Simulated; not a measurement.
A first try at vertical spin-state energies of CH6BSb, SMILES C[BH][SbH2], using the program's Python interface.

The cells in order, each with its output:

**Cell 1**
```python
import dft
```

**Cell 2**
```python
geometry_ang = [
    ("C", (-0.6891, 0.7138, -0.5468)),
    ("B", (0.6719, 0.0381, -0.6002)),
    ("Sb", (1.367, -1.1001, 1.1657)),
    ("H", (-1.4553, 0.0149, -0.3767)),
    ("H", (-0.9266, 1.256, -1.5458)),
    ("H", (-0.7466, 1.5271, 0.2551)),
    ("H", (1.3688, 0.0979, -1.5693)),
    ("H", (0.2283, -2.3371, 0.9163)),
    ("H", (-0.6891, 0.7138, -0.5468)),
]
geometry = dft.Crystal.molecule()
for symbol, xyz in geometry_ang:
    geometry = geometry.atom(symbol, xyz)
```

**Cell 3**
```python
job = geometry.calculation()
job = job.basis(gaussian="def2-SVP")
job = job.correlation("ccsd_t")
found = {}
for unpaired in [0, 2]:
    summary = job.spin("collinear", total=unpaired).run(threads=1, pin="off").report
    s = unpaired / 2
    found[unpaired] = summary["free_energy_ev"]
    print(f"2S+1 = {unpaired + 1}: E = {found[unpaired]:.5f} eV, <S^2> = {abs(summary['mean_field']['state']['spin_squared']):.3f} (pure state {s * (s + 1):.2f})")
lowest = min(found, key=found.get)
for unpaired, e in found.items():
    print(f"multiplicity {unpaired + 1}: {23.060548 * (e - found[lowest]):.1f} kcal/mol above the lowest")
```
Output:
```text
Traceback (most recent call last):
  File "<cell 3>", line 6, in <module>
    summary = job.spin("collinear", total=unpaired).run(threads=1, pin="off").report
              ~~~~~~~~~~~~~~~~~~~~~~~~~~~~~~~~~~~~~~~~~^^^^^^^^^^^^^^^^^^^^^^
  ...
dft.GaussianBasisError: two nuclei lie on one point
```

Find the fault and give the corrected session.

The correction:

```diff
--- before
+++ after
@@
     ("H", (0.2283, -2.3371, 0.9163)),
-    ("H", (-0.6891, 0.7138, -0.5468)),
+    ("H", (0.2701, -0.2569, 2.2845)),
 ]
```

The cells in order, each with its output:

(earlier cells as before)

```python
geometry_ang = [
    ("C", (-0.6891, 0.7138, -0.5468)),
    ("B", (0.6719, 0.0381, -0.6002)),
    ("Sb", (1.367, -1.1001, 1.1657)),
    ("H", (-1.4553, 0.0149, -0.3767)),
    ("H", (-0.9266, 1.256, -1.5458)),
    ("H", (-0.7466, 1.5271, 0.2551)),
    ("H", (1.3688, 0.0979, -1.5693)),
    ("H", (0.2283, -2.3371, 0.9163)),
    ("H", (0.2701, -0.2569, 2.2845)),
]
geometry = dft.Crystal.molecule()
for symbol, xyz in geometry_ang:
    geometry = geometry.atom(symbol, xyz)
```

```python
job = geometry.calculation()
job = job.basis(gaussian="def2-SVP")
job = job.correlation("ccsd_t")
found = {}
for unpaired in [0, 2]:
    summary = job.spin("collinear", total=unpaired).run(threads=1, pin="off").report
    s = unpaired / 2
    found[unpaired] = summary["free_energy_ev"]
    print(f"2S+1 = {unpaired + 1}: E = {found[unpaired]:.5f} eV, <S^2> = {abs(summary['mean_field']['state']['spin_squared']):.3f} (pure state {s * (s + 1):.2f})")
lowest = min(found, key=found.get)
for unpaired, e in found.items():
    print(f"multiplicity {unpaired + 1}: {23.060548 * (e - found[lowest]):.1f} kcal/mol above the lowest")
```

    2S+1 = 1: E = -8316.35600 eV, <S^2> = 0.000 (pure state 0.00)
    2S+1 = 3: E = -8313.26897 eV, <S^2> = 2.040 (pure state 2.00)
    multiplicity 1: 0.0 kcal/mol above the lowest
    multiplicity 3: 71.2 kcal/mol above the lowest

Notes:
- Total energies depend on the basis set; only differences at equal settings carry meaning.
- The geometry is a force-field or estimated start, not a minimum of this method, and the basis set is short of its limit. All parts are taken at fixed geometry, without zero-point energy.
- def2 sets replace the cores of elements past krypton by effective core potentials.
- Spin-orbit coupling, which mixes and shifts the spin states of heavy atoms, is left out.
- S² is that of the Hartree-Fock reference.
- Finished in 110 s on 1 thread of Arm Neoverse V2, on a shared host, peak memory 0.69 GiB.

(Lines on the test bed's own set-up are left out of the output.)
